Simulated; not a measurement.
# Zr: one candidate structure, part 3 of 4

Aim: relax Zr from this start, graphite type (P6_3/mmc, No. 194), and see where it ends.

DFT r2SCAN, scalar-relativistic, plane waves, PAW. Earlier steps stand in the parts before.

### 4 Rough relaxation on the coarse mesh

Input file input.yaml:

```yaml
crystal:
  lattice:
    - [5.0336571935, 0.0, 0.0]
    - [-2.5168285968, 4.3592750035, 0.0]
    - [0.0, 0.0, 4.8305894294]
  atoms:
    - { symbol: Zr, position: [0.0, 0.0, 0.25] }
    - { symbol: Zr, position: [0.0, 0.0, 0.75] }
    - { symbol: Zr, position: [0.3333333333, 0.6666666667, 0.75] }
    - { symbol: Zr, position: [0.6666666667, 0.3333333333, 0.25] }
basis:
  ecutwfc: 500
kpoints:
  mp_grid: { grid: [6, 6, 4] }
hamiltonian:
  xc: r2scan
scf:
  occupations: { method: gaussian, width: 0.1 }
  lower_state_search: "off"
output:
  forces: true
  stress: true
  eigenvalues: true
relax:
  adjacent_minimum: "off"
  f_tol: 0.04
  max_steps: 70
  cell: { stress_tol: 0.4 }
```

Standard output:

```text
Warning: RAYON_NUM_THREADS=1 ignored (pool sized by the plan → 1); use --threads N
Engine: dft, aarch64-unknown-linux-gnu
Pseudopotentials: kind: paw
Pseudopotential: Zr, paw, valence charge 12, recommended cutoff 500 eV (meta_gga), Zr.paw
Functional definition: r2SCAN
  parameter k0 = 0.174
  parameter k1 = 0.065
  parameter a1 = 4.9479
  exchange = r2scan_x(k0 = k0, k1 = k1, a1 = a1)
  correlation = r2scan_c
Crystal: 4 atoms, lattice volume = 105.998 Å³
Basis set: ecut = 500 eV, 2663 PW (Γ), exchange–correlation on 160×160×144 points (64 copies of the dense FFT grid, shifted against one another)
Bands: 29, of which v1, the nominal top of the filled ones, is band 24 counted from 1 (23 counted from 0)
Symmetry: 24 space group operations
Space group: P63/mmc (ITA 194), of the structure as read, at distance tolerance 4.7e-5 Å
k-points: 21 of 144
Non-local potential: Zr, projectors of the file, l = 0: 3, l = 1: 2, l = 2: 2, l = 3: 2
PAW form: soft (Blöchl's): semilocal exchange-correlation on the pseudo side does not see the compensation charge
PAW frozen core: Zr, regenerated for the run's functional (the file was generated under x = pbe(κ = 0.804, μ = 0.2195149727645171), c = pbe(β = 0.06672455060314922))
PAW one-centre angular grid: Zr, 590 points (default); XC on 160 Gauss nodes
Initial density: superposition of atomic densities (neutral atoms: chi_scale 0, normalization atom), corrected by the library's trained network
Initial wavefunctions: pseudopotential atomic-orbital guess
Functional: x = r2scan, c = r2scan; τ floored in thin density (d = 2e-4 eV/Å³)
SCF iter   1: F=-16775.187319 eV  HF=-16775.133874 eV  |F-HF|=5.34e-2  |Δ(HF+E_count)|=         —  Δρ=1.03e-2  dr2=1.29e-1  dr2_τ=6.07e-2  ethr=1.77e-3  ⟨swp⟩=4.2  Hψ=2546  notcnv=0
preconditioner: auto → Kerker (q_TF=auto, 2.391 Å⁻¹)  [metal: Δε(μ)=0.052 eV  Ē_g=2.464 eV  σ=0.100 eV  W_gap=0.27  n_scr=20 (ndim 8)  ℏωp=14.4 eV  f_vac=0.000  D(μ)=7.34/eV (n_scr^D=70)]
SCF iter   2: F=-16775.210587 eV  HF=-16775.239467 eV  |F-HF|=2.89e-2  |Δ(HF+E_count)|=   1.06e-1  Δρ=6.23e-3  dr2=7.34e-2  dr2_τ=4.93e-3  ethr=2.69e-4  ⟨swp⟩=2.2  Hψ=1374  notcnv=0  defer=5
SCF iter   3: F=-16775.235250 eV  HF=-16775.246799 eV  |F-HF|=1.15e-2  |Δ(HF+E_count)|=   7.33e-3  Δρ=4.80e-3  dr2=3.34e-2  dr2_τ=2.65e-3  ethr=1.53e-4  ⟨swp⟩=2.0  Hψ=801  notcnv=0  defer=5
SCF iter   4: F=-16775.249291 eV  HF=-16775.248836 eV  |F-HF|=4.54e-4  |Δ(HF+E_count)|=   2.04e-3  Δρ=9.14e-4  dr2=9.40e-4  dr2_τ=9.17e-5  ethr=6.96e-5  ⟨swp⟩=2.6  Hψ=1044  notcnv=0  defer=5
SCF iter   5: F=-16775.249362 eV  HF=-16775.249317 eV  |F-HF|=4.56e-5  |Δ(HF+E_count)|=   4.81e-4  Δρ=3.11e-4  dr2=1.90e-4  dr2_τ=4.63e-6  ethr=1.96e-6  ⟨swp⟩=2.4  Hψ=1172  notcnv=0  defer=5
SCF iter   6: F=-16775.249375 eV  HF=-16775.249380 eV  |F-HF|=5.31e-6  |Δ(HF+E_count)|=   6.35e-5  Δρ=1.29e-4  dr2=3.95e-5  dr2_τ=1.34e-6  ethr=3.95e-7  ⟨swp⟩=3.0  Hψ=1229  notcnv=0  defer=5
SCF iter   7: F=-16775.249404 eV  HF=-16775.249400 eV  |F-HF|=4.38e-6  |Δ(HF+E_count)|=   1.95e-5  Δρ=4.11e-5  dr2=2.01e-6  dr2_τ=1.23e-7  ethr=8.23e-8  ⟨swp⟩=2.0  Hψ=763  notcnv=0  defer=5
SCF iter   8: F=-16775.249406 eV  HF=-16775.249406 eV  |F-HF|=5.12e-7  |Δ(HF+E_count)|=   5.82e-6  Δρ=1.53e-5  dr2=2.97e-7  dr2_τ=1.33e-8  ethr=4.19e-9  ⟨swp⟩=2.1  Hψ=839  notcnv=0  defer=5
SCF iter   9: F=-16775.249406 eV  HF=-16775.249406 eV  |F-HF|=9.24e-9  |Δ(HF+E_count)|=   8.33e-7  Δρ=4.78e-6  dr2=5.61e-8  dr2_τ=1.81e-9  ethr=2.08e-10  ⟨swp⟩=7.0  Hψ=2686  notcnv=0
SCF 1 converged in 9 iterations: F = -16775.249406 eV  dr2 = 5.61e-8
relax step   1: F+E_penalty+E_count = -16775.24940642 eV  Δ(F+E_penalty+E_count) = +0.000e0 eV  max|allowed force component| = 5.089e-17 eV/Å  Δτ_max = 0.0000 Å  P = +1.013 GPa  Ω = 105.998 Å³  (9 SCF iters, dr2 threshold 1.00e-7 eV, accepted)
Crystal: 4 atoms, lattice volume = 107.238 Å³
Basis set: ecut = 500 eV, 2713 PW (Γ), exchange–correlation on 160×160×144 points (64 copies of the dense FFT grid, shifted against one another)
Initial density: handed on by an earlier stage of this run
Initial wavefunctions: those handed on with the density
iter 1 solved again at ethr=6.22e-4 eV; its pass at ethr=3.10e-3 eV (dr2=2.98e-1 eV) is discarded
SCF iter   1: F=-16775.047468 eV  HF=-16775.264655 eV  |F-HF|=2.17e-1  |Δ(HF+E_count)|=         —  Δρ=1.02e-2  dr2=3.01e-1  dr2_τ=5.49e-2  ethr=6.22e-4  ⟨swp⟩=1.0  Hψ=3552  notcnv=0
preconditioner: auto → Kerker (q_TF=auto, 2.386 Å⁻¹)  [metal: Δε(μ)=0.020 eV  Ē_g=2.336 eV  σ=0.100 eV  W_gap=0.11  n_scr=20 (ndim 8)  ℏωp=14.3 eV  f_vac=0.000  D(μ)=9.69/eV (n_scr^D=132)]
SCF iter   2: F=-16775.239813 eV  HF=-16775.294621 eV  |F-HF|=5.48e-2  |Δ(HF+E_count)|=   3.00e-2  Δρ=4.90e-3  dr2=6.68e-2  dr2_τ=1.78e-2  ethr=6.22e-4  ⟨swp⟩=2.0  Hψ=946  notcnv=0
SCF iter   3: F=-16775.285555 eV  HF=-16775.290464 eV  |F-HF|=4.91e-3  |Δ(HF+E_count)|=   4.16e-3  Δρ=2.14e-3  dr2=7.20e-3  dr2_τ=2.86e-4  ethr=1.39e-4  ⟨swp⟩=1.8  Hψ=834  notcnv=0  defer=1
SCF iter   4: F=-16775.289998 eV  HF=-16775.289921 eV  |F-HF|=7.69e-5  |Δ(HF+E_count)|=   5.44e-4  Δρ=6.09e-4  dr2=3.01e-4  dr2_τ=1.49e-5  ethr=1.50e-5  ⟨swp⟩=2.0  Hψ=818  notcnv=0  defer=1
SCF iter   5: F=-16775.290025 eV  HF=-16775.290050 eV  |F-HF|=2.46e-5  |Δ(HF+E_count)|=   1.29e-4  Δρ=1.42e-4  dr2=5.15e-5  dr2_τ=2.60e-6  ethr=6.28e-7  ⟨swp⟩=2.4  Hψ=995  notcnv=0  defer=1
SCF iter   6: F=-16775.290059 eV  HF=-16775.290059 eV  |F-HF|=3.09e-7  |Δ(HF+E_count)|=   9.28e-6  Δρ=3.99e-5  dr2=1.78e-6  dr2_τ=5.01e-8  ethr=1.07e-7  ⟨swp⟩=2.0  Hψ=764  notcnv=0  defer=1
SCF iter   7: F=-16775.290060 eV  HF=-16775.290060 eV  |F-HF|=3.07e-7  |Δ(HF+E_count)|=   1.33e-6  Δρ=2.31e-5  dr2=8.06e-7  dr2_τ=2.59e-8  ethr=8.33e-10  ⟨swp⟩=6.2  Hψ=2656  notcnv=0
SCF iter   8: F=-16775.290061 eV  HF=-16775.290061 eV  |F-HF|=4.05e-8  |Δ(HF+E_count)|=   1.93e-7  Δρ=9.26e-6  dr2=1.27e-7  dr2_τ=3.29e-9  ethr=8.33e-10  ⟨swp⟩=4.1  Hψ=1894  notcnv=0
SCF 2 converged in 8 iterations: F = -16775.290061 eV  dr2 = 1.27e-7
relax step   2: F+E_penalty+E_count = -16775.29006062 eV  Δ(F+E_penalty+E_count) = -4.065e-2 eV  max|allowed force component| = 6.014e-17 eV/Å  Δτ_max = 0.0000 Å  P = -0.300 GPa  Ω = 107.238 Å³  energy of the carried Pulay correction = -3.841e-4 eV  (8 SCF iters, dr2 threshold 4.00e-7 eV, accepted)
Crystal: 4 atoms, lattice volume = 106.816 Å³
iter 1 solved again at ethr=4.28e-6 eV; its pass at ethr=3.10e-3 eV (dr2=2.06e-3 eV) is discarded
SCF iter   1: F=-16775.289236 eV  HF=-16775.289843 eV  |F-HF|=6.07e-4  |Δ(HF+E_count)|=         —  Δρ=7.83e-4  dr2=2.13e-3  dr2_τ=7.95e-4  ethr=4.28e-6  ⟨swp⟩=2.8  Hψ=3211  notcnv=0
preconditioner: auto → Kerker (q_TF=auto, 2.388 Å⁻¹)  [metal: Δε(μ)=0.092 eV  Ē_g=2.384 eV  σ=0.100 eV  W_gap=0.42  n_scr=20 (ndim 8)  ℏωp=14.4 eV  f_vac=0.000  D(μ)=7.01/eV (n_scr^D=70)]
SCF iter   2: F=-16775.290845 eV  HF=-16775.290853 eV  |F-HF|=8.66e-6  |Δ(HF+E_count)|=   1.01e-3  Δρ=1.95e-4  dr2=5.67e-5  dr2_τ=7.89e-5  ethr=4.28e-6  ⟨swp⟩=2.0  Hψ=851  notcnv=0
SCF iter   3: F=-16775.290881 eV  HF=-16775.290881 eV  |F-HF|=1.27e-7  |Δ(HF+E_count)|=   2.75e-5  Δρ=9.76e-5  dr2=1.09e-5  dr2_τ=4.31e-7  ethr=1.18e-7  ⟨swp⟩=2.0  Hψ=773  notcnv=0
SCF iter   4: F=-16775.290884 eV  HF=-16775.290884 eV  |F-HF|=4.97e-7  |Δ(HF+E_count)|=   3.05e-6  Δρ=2.73e-5  dr2=5.88e-7  dr2_τ=9.41e-8  ethr=2.27e-8  ⟨swp⟩=2.0  Hψ=792  notcnv=0
SCF iter   5: F=-16775.290885 eV  HF=-16775.290884 eV  |F-HF|=1.11e-7  |Δ(HF+E_count)|=   5.84e-7  Δρ=7.69e-6  dr2=5.89e-8  dr2_τ=5.21e-9  ethr=8.33e-10  ⟨swp⟩=5.1  Hψ=2562  notcnv=0
SCF 3 converged in 5 iterations: F = -16775.290885 eV  dr2 = 5.89e-8
relax step   3: F+E_penalty+E_count = -16775.29088455 eV  Δ(F+E_penalty+E_count) = -8.239e-4 eV  max|allowed force component| = 6.823e-17 eV/Å  Δτ_max = 0.0000 Å  P = -0.021 GPa  Ω = 106.816 Å³  energy of the carried Pulay correction = -2.327e-4 eV  (5 SCF iters, dr2 threshold 4.00e-7 eV, accepted)
Basis set: ecut = 500 eV, 2713 PW (Γ), exchange–correlation on 160×160×160 points (64 copies of the dense FFT grid, shifted against one another)
Initial wavefunctions: pseudopotential atomic-orbital guess (no wavefunctions were taken with the density)
iter 1 solved again at ethr=5.09e-8 eV; its pass at ethr=3.10e-3 eV (dr2=2.44e-5 eV) is discarded
SCF iter   1: F=-16775.291177 eV  HF=-16775.291171 eV  |F-HF|=5.54e-6  |Δ(HF+E_count)|=         —  Δρ=6.12e-5  dr2=4.49e-7  dr2_τ=3.80e-6  ethr=5.09e-8  ⟨swp⟩=3.5  Hψ=4431  notcnv=0
preconditioner: auto → Kerker (q_TF=auto, 2.388 Å⁻¹)  [metal: Δε(μ)=0.097 eV  Ē_g=2.380 eV  σ=0.100 eV  W_gap=0.45  n_scr=20 (ndim 8)  ℏωp=14.4 eV  f_vac=0.000  D(μ)=7.13/eV (n_scr^D=70)]
SCF iter   2: F=-16775.291176 eV  HF=-16775.291175 eV  |F-HF|=1.42e-6  |Δ(HF+E_count)|=   3.66e-6  Δρ=3.26e-5  dr2=1.48e-7  dr2_τ=2.04e-7  ethr=9.35e-10  ⟨swp⟩=2.0  Hψ=1056  notcnv=0
SCF iter   3: F=-16775.291176 eV  HF=-16775.291176 eV  |F-HF|=3.12e-8  |Δ(HF+E_count)|=   1.45e-6  Δρ=5.34e-6  dr2=6.87e-8  dr2_τ=7.64e-9  ethr=3.08e-10  ⟨swp⟩=2.1  Hψ=1068  notcnv=0
SCF iter   4: F=-16775.291176 eV  HF=-16775.291176 eV  |F-HF|=1.54e-8  |Δ(HF+E_count)|=   4.68e-9  Δρ=2.22e-6  dr2=5.93e-9  dr2_τ=2.43e-10  ethr=1.43e-10  ⟨swp⟩=2.0  Hψ=749  notcnv=0
SCF iter   5: F=-16775.291176 eV  HF=-16775.291176 eV  |F-HF|=2.72e-9  |Δ(HF+E_count)|=   1.93e-8  Δρ=1.14e-6  dr2=1.48e-9  dr2_τ=1.26e-10  ethr=5.33e-12  ⟨swp⟩=5.5  Hψ=2402  notcnv=0
SCF 4 converged in 5 iterations: F = -16775.291176 eV  dr2 = 1.48e-9
relax step   4: F+E_penalty+E_count = -16775.29117649 eV  Δ(F+E_penalty+E_count) = -2.919e-4 eV  max|allowed force component| = 4.626e-17 eV/Å  Δτ_max = 0.0000 Å  P = -0.021 GPa  Ω = 106.816 Å³  stress off target by 2.39e-2 GPa  SCF on the basis re-selected at this cell (its energy is not comparable with the rows above)  (5 SCF iters)
basis re-selected at this cell: Δ(F+E_penalty+E_count) = -2.919e-4 eV, ΔP = +0.000 GPa vs the last step (what re-selecting the basis moved, of the pressure what is left beyond the Pulay correction that the steps carried, after the strain that the cell walked since its last selection, with what the two solves' SCF thresholds leave and, on support functions, any second-order correction that the steps lacked; it is no measure of the basis error at this ecutwfc). The dense FFT grid was sized anew with the basis: this SCF ran on 40×40×40 points, the steps before it on 40×40×36, so part of this shift can come from that change (see relax.cell in the input reference). This SCF's stress stands 2.39e-2 GPa from its target on what of the cell is left free (relax.cell.stress_tol is 4.00e-1 GPa) and its largest allowed force component is 4.63e-17 eV/Å (relax.f_tol is 4.00e-2 eV/Å): within both
SCF converged after 5 iterations
Free energy (F): -16775.291176 eV
Harris-Foulkes:  -16775.291176 eV  (|F-HF|=2.72e-9)
Internal energy: -16775.255541 eV  (E = F + TS)
E sigma→0 (E₀):  -16775.273359 eV
Entropy (-TS):   -0.035635 eV (-8.909 meV/atom)
Fermi energy:    11.506631 eV
--- Per-component energies (eV) ---
  E_band       = -537.941912
  E_kinetic    = 1329.813063
  E_local      = -3118.478617  (includes V_loc(G=0)·N_el)
  E_nonlocal   = 326.817879
  E_hartree    = 1020.069894
  E_xc         = -618.339159
  E_vxc        = -839.383644  (∫ρ·V_xc dr)
  E_paw        = -11886.509804  (= ΣΔE_a)
  E_vpaw       = -327.326625  (= ΣTr[D̂ρ^β])
  E_aug_tail   = 0.000041  (compensation charges beyond the density's cutoff)
  E_vtau       = 50.476254  (kinetic-family band-sum trace: ∫τ·v_τ [+ j·A + Jᵃ·Aᵃ] dr)
  E_ewald      = -3827.969872
  E_core_change = -0.658967  (= ΣΔE_core)
  E_smearing   = -0.035635  (= −TS)
  E_closure    = 0.000000  (closes the sum)
  Σ components = -16775.291176   (vs F -16775.291176, Δ=0.00e0)
--- Forces (eV/Å), atoms counted from 1 ---
  atom   1  Zr    -0.00000000     0.00000000     0.00000000
  atom   2  Zr     0.00000000    -0.00000000    -0.00000000
  atom   3  Zr    -0.00000000     0.00000000     0.00000000
  atom   4  Zr     0.00000000     0.00000000    -0.00000000
  max |Σ_I F_I| component: 9.25e-18 eV/Å
--- Stress (GPa, compression-positive) ---
       -0.023941      -0.000000      -0.000000
       -0.000000      -0.023941       0.000000
       -0.000000       0.000000      -0.015246
  P = ⅓ Tr σ = -0.0210 GPa (-0.210 kbar)
--- Band table (eV; the first three rows and the last of 21) ---
  k-point 0: bands = ["-39.4666", "-39.4416", "-38.4339", "-37.6918", "-17.6157", "-16.9307", "-16.9307", "-16.8982", "-16.8982", "-16.7660", "-16.6955", "-15.6880", "-15.6880", "-15.1914", "-15.1914", "-13.5392", "6.5081", "9.5898", "9.5898", "10.0313", "10.0446", "11.1468", "11.1468", "11.7108", "11.7108", "11.8484", "11.8484", "12.9981", "12.9981"]
  k-point 1: bands = ["-39.4623", "-39.4448", "-38.3332", "-37.8091", "-17.1330", "-16.9208", "-16.9208", "-16.8986", "-16.8986", "-16.7182", "-16.7146", "-15.6248", "-15.6248", "-15.2731", "-15.2731", "-14.2300", "7.0028", "9.6033", "9.8919", "9.8919", "10.9550", "10.9550", "11.2871", "11.4409", "11.4409", "12.4774", "12.4774", "13.0122", "13.1180"]
  k-point 2: bands = ["-39.4530", "-39.4530", "-38.0794", "-38.0794", "-16.9050", "-16.9050", "-16.9050", "-16.9050", "-16.7655", "-16.7655", "-15.7183", "-15.7183", "-15.4582", "-15.4582", "-15.4582", "-15.4582", "8.2538", "8.2538", "10.3699", "10.3699", "10.3699", "10.3699", "12.3339", "12.3339", "12.3339", "12.3339", "12.9659", "12.9659", "13.8196"]
  k-point 20: bands = ["-39.4434", "-39.4434", "-38.0915", "-38.0915", "-16.9944", "-16.9944", "-16.7750", "-16.7750", "-16.7310", "-16.7310", "-15.7325", "-15.7325", "-15.5987", "-15.5987", "-15.3766", "-15.3766", "9.5049", "9.5049", "9.6808", "9.6808", "10.4200", "10.4200", "11.6017", "11.6017", "12.0737", "12.0737", "12.1958", "12.1958", "13.9152"]
--- Relaxed structure (3 steps of the walk, 3 accepted, 1 SCFs on fresh bases) ---
  F+E_penalty+E_count = -16775.29117649 eV   max|allowed force component| = 4.626e-17 eV/Å   (the final SCF, on the basis selected at the relaxed cell)
  cell:  # Å, volume = 106.8158 Å³
    - [4.9950930564749285, 2.8646376617219003e-11, 0.0]
    - [-2.497546528262273, 4.325877481160223, 0.0]
    - [0.0, 0.0, 4.943308769711297]
  atoms:
    - { symbol: Zr, position: [-1.7661870945440406e-34, -2.4483111908619986e-34, 0.25000000000000006] }
    - { symbol: Zr, position: [-3.43454929903579e-34, 2.6323947390824307e-34, 0.75] }
    - { symbol: Zr, position: [0.33333333333333337, 0.6666666666666669, 0.75] }
    - { symbol: Zr, position: [0.6666666666666669, 0.3333333333333333, 0.25000000000000006] }
```

Run time: 44 s. Hardware: 1 thread of an Arm CPU, shared host; peak memory 0.72 GiB.

Step by step:

| step | energy from step 1 (eV/cell) | largest force component (eV/Å) | pressure (GPa) | volume (Å³) |
| --- | --- | --- | --- | --- |
| 1 | 0.0000 | 0.0000 | 1.01 | 106.00 |
| 2 | -0.0407 | 0.0000 | -0.30 | 107.24 |
| 3 | -0.0415 | 0.0000 | -0.02 | 106.82 |
| 4 | -0.0418 | 0.0000 | -0.02 | 106.82 |

Step 1 is the start. Step 4 repeats the geometry before it on a plane-wave basis chosen anew for that cell, so its energy need not be comparable with the rows above.

|  | before | after | change |
| --- | --- | --- | --- |
| a (Å) | 5.034 | 4.995 | -0.8 % |
| b (Å) | 5.034 | 4.995 | -0.8 % |
| c (Å) | 4.831 | 4.943 | +2.3 % |
| volume (Å³/atom) | 26.50 | 26.70 | +0.8 % |
| shortest distance (Å) | 2.415 | 2.472 | +2.3 % |
| space group (0.01 Å) | P6_3/mmc | P6_3/mmc | same |

The run keeps the 24 symmetry operations of the start, so it could not have lowered the symmetry.

(Part 3 of 4 ends here.)
